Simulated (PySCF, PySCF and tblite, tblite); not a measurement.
# C4H9Br: conformers and averaged spectra, part 3 of 4

PySCF and tblite. Atoms count from 0.

## Step 15: Couplings, conformer 2: B3LYP/6-31G*+pcJ-1

The job: settings as JSON, then the geometry in Å.

```
{"job": {"xc": "B3LYP", "basis": {"default": "6-31G*", "H": "pcJ-1"}, "nuclei": ["H", "F", "P", "Si", "B"], "kind": "j"}, "charge": 0, "multiplicity": 1}
C     -1.960686     0.240416    -0.163418
C     -0.648405    -0.513429     0.012621
C      0.546911     0.438367    -0.015716
C      1.847080    -0.321395     0.162451
Br     3.381622     0.890610     0.130509
H     -1.973504     0.767023    -1.114987
H     -2.801653    -0.448139    -0.140243
H     -2.091281     0.969752     0.632818
H     -0.661665    -1.051318     0.963712
H     -0.542691    -1.252669    -0.785027
H      0.564227     0.974993    -0.967591
H      0.443289     1.177905     0.782160
H      1.886211    -0.834775     1.122772
H      2.009867    -1.037814    -0.642229
```

The log of the run:

```text
coarse grid: 50304 points
cycle   1  E = -2731.7030189560  dE = -8.212e-01  |g| = 3.847e-01  |ddm| = 2.918e+00
cycle   2  E = -2731.6934223788  dE =  9.597e-03  |g| = 4.312e-01  |ddm| = 7.803e-01
cycle   3  E = -2731.7434827588  dE = -5.006e-02  |g| = 4.101e-02  |ddm| = 4.129e-01
cycle   4  E = -2731.7438978951  dE = -4.151e-04  |g| = 1.201e-02  |ddm| = 7.007e-02
cycle   5  E = -2731.7439336618  dE = -3.577e-05  |g| = 5.339e-03  |ddm| = 2.052e-02
cycle   6  E = -2731.7439379607  dE = -4.299e-06  |g| = 8.108e-04  |ddm| = 4.322e-03
final grid: 106256 points
cycle   7  E = -2731.7438112863  dE =  6.132e-08  |g| = 1.040e-03  |ddm| = 1.884e-03
cycle   8  E = -2731.7438109829  dE =  3.034e-07  |g| = 1.481e-03  |ddm| = 2.252e-03
cycle   9  E = -2731.7438115595  dE = -5.766e-07  |g| = 1.371e-04  |ddm| = 1.456e-03
cycle  10  E = -2731.7438115639  dE = -4.386e-09  |g| = 1.321e-05  |ddm| = 1.565e-04
cycle  11  E = -2731.7438115639  dE = -4.911e-11  |g| = 3.238e-06  |ddm| = 1.565e-05
converged SCF energy = -2731.7438115639

Indirect spin-spin couplings (Hz)
  i      j    bonds     total        FC       PSO       DSO        SD
  5 H    6 H    2    -13.931   -13.409     2.231    -2.754         -
  5 H    7 H    2    -13.408   -12.928     2.163    -2.644         -
  5 H    8 H    3     14.430    15.314     1.956    -2.841         -
  5 H    9 H    3      4.081     4.151     0.405    -0.476         -
  5 H   10 H    4      0.324    -0.275    -0.948     1.546         -
  5 H   11 H    4     -0.245    -0.258     0.349    -0.335         -
  6 H    7 H    2    -13.929   -13.406     2.231    -2.754         -
  6 H    8 H    3      3.739     3.829     0.380    -0.471         -
  6 H    9 H    3      3.714     3.805     0.383    -0.474         -
  6 H   10 H    4     -0.538    -0.202     1.050    -1.385         -
  6 H   11 H    4     -0.533    -0.198     1.049    -1.384         -
  6 H   12 H    5     -0.184    -0.109     0.615    -0.690         -
  6 H   13 H    5     -0.185    -0.109     0.616    -0.692         -
  7 H    8 H    3      4.059     4.131     0.407    -0.478         -
  7 H    9 H    3     14.423    15.307     1.957    -2.841         -
  7 H   10 H    4     -0.245    -0.258     0.350    -0.336         -
  7 H   11 H    4      0.324    -0.277    -0.953     1.555         -
  8 H    9 H    2    -12.734   -12.508     1.844    -2.070         -
  8 H   10 H    3     13.194    13.907     1.886    -2.598         -
  8 H   11 H    3      4.083     3.912     0.295    -0.124         -
  8 H   12 H    4      0.569    -0.233    -0.950     1.752         -
  9 H   10 H    3      4.108     3.937     0.293    -0.122         -
  9 H   11 H    3     13.193    13.906     1.886    -2.599         -
  9 H   13 H    4      0.566    -0.232    -0.944     1.743         -
 10 H   11 H    2    -12.765   -12.992     1.710    -1.482         -
 10 H   12 H    3     13.643    14.257     1.816    -2.431         -
 10 H   13 H    3      5.216     4.750     0.266     0.200         -
 11 H   12 H    3      5.190     4.725     0.268     0.198         -
 11 H   13 H    3     13.646    14.260     1.816    -2.431         -
 12 H   13 H    2     -9.785   -10.236     1.877    -1.425         -
```

Wall time 23 s (1 thread of Arm Neoverse V1, shared host); peak memory 0.91 GiB.

Key values: HOMO -7.42 eV, LUMO -0.01 eV; dipole 2.37 D.

## Step 16: Couplings, conformer 3: B3LYP/6-31G*+pcJ-1

The job: settings as JSON, then the geometry in Å.

```
{"job": {"xc": "B3LYP", "basis": {"default": "6-31G*", "H": "pcJ-1"}, "nuclei": ["H", "F", "P", "Si", "B"], "kind": "j"}, "charge": 0, "multiplicity": 1}
C     -1.524285     0.677245     0.303972
C     -0.852570    -0.582103    -0.232023
C      0.587376    -0.349941    -0.694329
C      1.502435     0.012143     0.460390
Br     3.356314     0.173855    -0.144248
H     -1.057373     1.012724     1.226814
H     -1.465875     1.481352    -0.426428
H     -2.573491     0.481736     0.511892
H     -0.865606    -1.358159     0.537011
H     -1.425071    -0.953288    -1.084509
H      0.958209    -1.261293    -1.170264
H      0.608793     0.447977    -1.440637
H      1.249920     0.975492     0.899128
H      1.500547    -0.758213     1.231064
```

The log of the run:

```text
coarse grid: 50304 points
cycle   1  E = -2731.7014082320  dE = -8.210e-01  |g| = 3.845e-01  |ddm| = 2.914e+00
cycle   2  E = -2731.6927579276  dE =  8.650e-03  |g| = 4.271e-01  |ddm| = 7.732e-01
cycle   3  E = -2731.7417344238  dE = -4.898e-02  |g| = 4.212e-02  |ddm| = 4.058e-01
cycle   4  E = -2731.7421591914  dE = -4.248e-04  |g| = 1.488e-02  |ddm| = 7.626e-02
cycle   5  E = -2731.7422126739  dE = -5.348e-05  |g| = 7.185e-03  |ddm| = 2.636e-02
cycle   6  E = -2731.7422225858  dE = -9.912e-06  |g| = 1.601e-03  |ddm| = 6.978e-03
final grid: 106256 points
cycle   7  E = -2731.7422752189  dE =  6.066e-07  |g| = 2.241e-03  |ddm| = 3.692e-03
cycle   8  E = -2731.7422734020  dE =  1.817e-06  |g| = 3.410e-03  |ddm| = 5.191e-03
cycle   9  E = -2731.7422765183  dE = -3.116e-06  |g| = 2.389e-04  |ddm| = 3.310e-03
cycle  10  E = -2731.7422765281  dE = -9.846e-09  |g| = 1.782e-05  |ddm| = 2.701e-04
cycle  11  E = -2731.7422765282  dE = -7.913e-11  |g| = 4.973e-06  |ddm| = 2.073e-05
converged SCF energy = -2731.7422765282

Indirect spin-spin couplings (Hz)
  i      j    bonds     total        FC       PSO       DSO        SD
  5 H    6 H    2    -12.917   -12.497     2.101    -2.520         -
  5 H    7 H    2    -14.361   -13.919     2.160    -2.602         -
  5 H    8 H    3      5.196     5.192     0.273    -0.269         -
  5 H    9 H    3     15.523    16.393     1.937    -2.807         -
  5 H   10 H    4     -0.975    -0.595     1.148    -1.527         -
  5 H   11 H    4     -0.289    -0.257     0.435    -0.467         -
  5 H   12 H    5      1.036    -0.096    -1.772     2.904         -
  5 H   13 H    5      0.487     0.030    -0.355     0.813         -
  6 H    7 H    2    -14.366   -13.876     2.183    -2.673         -
  6 H    8 H    3     14.248    15.109     1.946    -2.807         -
  6 H    9 H    3      3.019     3.142     0.497    -0.620         -
  6 H   10 H    4     -0.487    -0.197     1.016    -1.305         -
  6 H   11 H    4      0.352    -0.305    -1.020     1.677         -
  6 H   12 H    5      0.494     0.026    -0.424     0.893         -
  7 H    8 H    3      2.522     2.645     0.457    -0.580         -
  7 H    9 H    3      5.351     5.394     0.281    -0.324         -
  7 H   10 H    4      0.849     1.194     1.207    -1.552         -
  7 H   11 H    4     -0.567    -0.258     1.005    -1.314         -
  8 H    9 H    2    -14.245   -13.975     1.885    -2.156         -
  8 H   10 H    3      2.815     2.658     0.330    -0.173         -
  8 H   11 H    3     12.921    13.633     1.883    -2.595         -
  8 H   13 H    4      0.569    -0.265    -1.026     1.860         -
  9 H   10 H    3      5.733     5.493     0.085     0.155         -
  9 H   11 H    3      3.035     2.922     0.339    -0.226         -
  9 H   12 H    4     -0.792    -0.497     1.148    -1.442         -
  9 H   13 H    4     -0.486    -0.284     1.005    -1.206         -
 10 H   11 H    2    -13.375   -13.582     1.752    -1.545         -
 10 H   12 H    3     14.184    14.790     1.804    -2.410         -
 10 H   13 H    3      4.556     4.118     0.326     0.112         -
 11 H   12 H    3      5.894     5.385     0.163     0.346         -
 11 H   13 H    3     13.608    14.218     1.809    -2.419         -
 12 H   13 H    2     -9.488    -9.955     1.819    -1.351         -
```

It took 23 s on 1 thread of Arm Neoverse V1, shared host; peak memory 0.85 GiB.

In short: HOMO -7.42 eV, LUMO -0.09 eV; dipole 2.36 D.

## Step 17: Couplings, conformer 4: B3LYP/6-31G*+pcJ-1

The job: settings as JSON, then the geometry in Å.

```
{"job": {"xc": "B3LYP", "basis": {"default": "6-31G*", "H": "pcJ-1"}, "nuclei": ["H", "F", "P", "Si", "B"], "kind": "j"}, "charge": 0, "multiplicity": 1}
C     -1.489246     0.362908     0.652889
C     -0.802470    -0.304035    -0.533465
C      0.613175    -0.788896    -0.219922
C      1.592383     0.324321     0.104145
Br     1.847710     1.534741    -1.412386
H     -1.476357    -0.291805     1.522386
H     -1.005551     1.300261     0.917080
H     -2.524881     0.583553     0.406664
H     -1.393514    -1.166847    -0.848108
H     -0.767830     0.393329    -1.373229
H      0.584895    -1.460267     0.643790
H      0.990976    -1.358314    -1.072938
H      1.249809     0.944492     0.930059
H      2.580223    -0.073915     0.333087
```

The log of the run:

```text
coarse grid: 50304 points
cycle   1  E = -2731.6999551700  dE = -8.151e-01  |g| = 3.896e-01  |ddm| = 2.908e+00
cycle   2  E = -2731.6901394000  dE =  9.816e-03  |g| = 4.366e-01  |ddm| = 8.050e-01
cycle   3  E = -2731.7416393588  dE = -5.150e-02  |g| = 4.168e-02  |ddm| = 4.244e-01
cycle   4  E = -2731.7420297313  dE = -3.904e-04  |g| = 1.159e-02  |ddm| = 6.496e-02
cycle   5  E = -2731.7420600062  dE = -3.027e-05  |g| = 6.939e-03  |ddm| = 2.223e-02
cycle   6  E = -2731.7420701360  dE = -1.013e-05  |g| = 1.332e-03  |ddm| = 7.127e-03
cycle   7  E = -2731.7420705694  dE = -4.334e-07  |g| = 2.768e-04  |ddm| = 1.326e-03
final grid: 106256 points
cycle   8  E = -2731.7420245690  dE = -6.600e-08  |g| = 4.017e-04  |ddm| = 1.975e-03
cycle   9  E = -2731.7420245176  dE =  5.142e-08  |g| = 5.934e-04  |ddm| = 9.331e-04
cycle  10  E = -2731.7420246113  dE = -9.371e-08  |g| = 4.770e-05  |ddm| = 5.743e-04
cycle  11  E = -2731.7420246118  dE = -4.320e-10  |g| = 6.411e-06  |ddm| = 4.822e-05
converged SCF energy = -2731.7420246118

Indirect spin-spin couplings (Hz)
  i      j    bonds     total        FC       PSO       DSO        SD
  5 H    6 H    2    -12.549   -12.213     2.081    -2.417         -
  5 H    7 H    2    -14.151   -13.704     2.175    -2.622         -
  5 H    8 H    3      2.958     3.051     0.494    -0.586         -
  5 H    9 H    3     14.356    15.048     1.906    -2.598         -
  5 H   10 H    4      0.261    -0.313    -1.004     1.577         -
  5 H   11 H    4     -0.452    -0.157     1.014    -1.309         -
  5 H   12 H    5      0.498     0.028    -0.417     0.887         -
  6 H    7 H    2    -14.637   -14.309     2.118    -2.446         -
  6 H    8 H    3     15.241    16.020     1.915    -2.694         -
  6 H    9 H    3      5.532     5.239     0.182     0.111         -
  6 H   10 H    4     -0.301    -0.241     0.442    -0.502         -
  6 H   11 H    4     -0.974    -0.583     1.146    -1.537         -
  6 H   12 H    5      1.007    -0.288    -1.960     3.254         -
  6 H   13 H    5     -0.163    -0.030     0.597    -0.730         -
  7 H    8 H    3      5.389     5.369     0.258    -0.238         -
  7 H    9 H    3      2.759     2.664     0.396    -0.301         -
  7 H   10 H    4     -0.520    -0.170     1.012    -1.362         -
  7 H   11 H    4      0.840     1.190     1.208    -1.558         -
  7 H   12 H    5     -0.166    -0.125     0.624    -0.666         -
  7 H   13 H    5     -0.548    -0.147     1.020    -1.422         -
  8 H    9 H    2    -14.369   -14.384     1.806    -1.792         -
  8 H   10 H    3      2.933     2.877     0.348    -0.292         -
  8 H   11 H    3      5.294     5.005     0.067     0.222         -
  8 H   12 H    4     -0.906    -0.598     1.139    -1.447         -
  8 H   13 H    4      0.538     0.886     1.196    -1.544         -
  9 H   10 H    3     12.153    12.788     1.859    -2.494         -
  9 H   11 H    3      2.888     2.517     0.260     0.111         -
  9 H   13 H    4     -1.116    -0.590     1.060    -1.586         -
 10 H   11 H    2    -14.861   -14.868     1.810    -1.803         -
 10 H   12 H    3      2.579     2.241     0.338     0.001         -
 10 H   13 H    3      3.400     2.998     0.225     0.178         -
 11 H   12 H    3     14.365    14.983     1.799    -2.417         -
 11 H   13 H    3      4.725     4.269     0.259     0.196         -
 12 H   13 H    2    -10.605   -11.067     1.873    -1.410         -
```

It took 23 s on 1 thread of Arm Neoverse V1, shared host; peak memory 0.86 GiB.

Key values: HOMO -7.45 eV, LUMO 0.05 eV; dipole 2.09 D.

## Step 18: Couplings, conformer 5: B3LYP/6-31G*+pcJ-1

The job: settings as JSON, then the geometry in Å.

```
{"job": {"xc": "B3LYP", "basis": {"default": "6-31G*", "H": "pcJ-1"}, "nuclei": ["H", "F", "P", "Si", "B"], "kind": "j"}, "charge": 0, "multiplicity": 1}
C      1.528255     0.555798     0.183909
C      0.734672    -0.505049    -0.569690
C     -0.622703    -0.828939     0.057832
C     -1.616984     0.322158     0.028939
Br    -1.439553     1.533634     1.557895
H      1.060898     1.533491     0.106342
H      1.610398     0.297279     1.237290
H      2.531486     0.632587    -0.229062
H      0.583047    -0.181818    -1.603092
H      1.316527    -1.429404    -0.598248
H     -1.068895    -1.656993    -0.501571
H     -0.479890    -1.168185     1.086400
H     -1.495797     0.937188    -0.862038
H     -2.642139    -0.042220     0.082927
```

The log of the run:

```text
coarse grid: 50304 points
cycle   1  E = -2731.6958495685  dE = -8.175e-01  |g| = 3.913e-01  |ddm| = 2.909e+00
cycle   2  E = -2731.6854126975  dE =  1.044e-02  |g| = 4.411e-01  |ddm| = 8.127e-01
cycle   3  E = -2731.7379544354  dE = -5.254e-02  |g| = 4.145e-02  |ddm| = 4.278e-01
cycle   4  E = -2731.7383354317  dE = -3.810e-04  |g| = 1.064e-02  |ddm| = 5.989e-02
cycle   5  E = -2731.7383592431  dE = -2.381e-05  |g| = 6.733e-03  |ddm| = 1.980e-02
cycle   6  E = -2731.7383690365  dE = -9.793e-06  |g| = 1.242e-03  |ddm| = 6.849e-03
final grid: 106256 points
cycle   7  E = -2731.7383158356  dE =  3.735e-07  |g| = 1.807e-03  |ddm| = 3.170e-03
cycle   8  E = -2731.7383145704  dE =  1.265e-06  |g| = 2.815e-03  |ddm| = 4.256e-03
cycle   9  E = -2731.7383167017  dE = -2.131e-06  |g| = 1.447e-04  |ddm| = 2.711e-03
cycle  10  E = -2731.7383167057  dE = -4.030e-09  |g| = 1.598e-05  |ddm| = 1.637e-04
cycle  11  E = -2731.7383167058  dE = -6.230e-11  |g| = 3.276e-06  |ddm| = 1.655e-05
converged SCF energy = -2731.7383167058

Indirect spin-spin couplings (Hz)
  i      j    bonds     total        FC       PSO       DSO        SD
  5 H    6 H    2    -13.322   -13.358     1.958    -1.922         -
  5 H    7 H    2    -14.123   -13.961     2.082    -2.243         -
  5 H    8 H    3      5.849     5.601     0.190     0.058         -
  5 H    9 H    3     15.677    16.374     1.887    -2.584         -
  5 H   10 H    4     -0.959    -0.586     1.126    -1.498         -
  5 H   11 H    4     -0.220    -0.236     0.481    -0.465         -
  5 H   12 H    5      0.866     0.019    -0.996     1.843         -
  5 H   13 H    5     -0.516    -0.018     0.762    -1.260         -
  6 H    7 H    2    -13.853   -13.561     2.129    -2.422         -
  6 H    8 H    3     14.395    15.128     1.905    -2.639         -
  6 H    9 H    3      2.630     2.641     0.491    -0.502         -
  6 H   10 H    4     -0.620    -0.309     1.025    -1.336         -
  6 H   11 H    4      0.569    -0.258    -1.045     1.871         -
  6 H   13 H    5     -0.348     0.140     0.823    -1.312         -
  7 H    8 H    3      2.293     2.356     0.464    -0.528         -
  7 H    9 H    3      6.262     6.221     0.230    -0.189         -
  7 H   10 H    4      0.728     1.109     1.204    -1.585         -
  7 H   11 H    4     -0.592    -0.330     0.968    -1.230         -
  7 H   13 H    5     -0.601    -0.119     1.043    -1.524         -
  8 H    9 H    2    -13.922   -13.707     1.860    -2.075         -
  8 H   10 H    3      3.540     3.437     0.290    -0.187         -
  8 H   11 H    3     12.902    13.567     1.863    -2.527         -
  8 H   12 H    4      0.532    -0.393    -1.167     2.092         -
  8 H   13 H    4     -0.393    -0.256     0.753    -0.889         -
  9 H   10 H    3      4.438     4.284     0.102     0.051         -
  9 H   11 H    3      3.402     3.201     0.275    -0.074         -
  9 H   12 H    4     -0.339    -0.117     1.041    -1.263         -
  9 H   13 H    4      1.049     1.348     1.143    -1.442         -
 10 H   11 H    2    -16.163   -16.222     1.785    -1.727         -
 10 H   12 H    3      0.867     0.794     0.782    -0.709         -
 10 H   13 H    3      7.970     7.371    -0.120     0.719         -
 11 H   12 H    3     10.711    11.263     1.743    -2.295         -
 11 H   13 H    3      1.098     0.883     0.653    -0.438         -
 12 H   13 H    2    -10.902   -11.354     1.871    -1.419         -
```

It took 23 s on 1 thread of Arm Neoverse V1, shared host; peak memory 0.85 GiB.

This run: HOMO -7.32 eV, LUMO -0.03 eV; dipole 2.13 D.

(Part 3 of 4 ends here.)
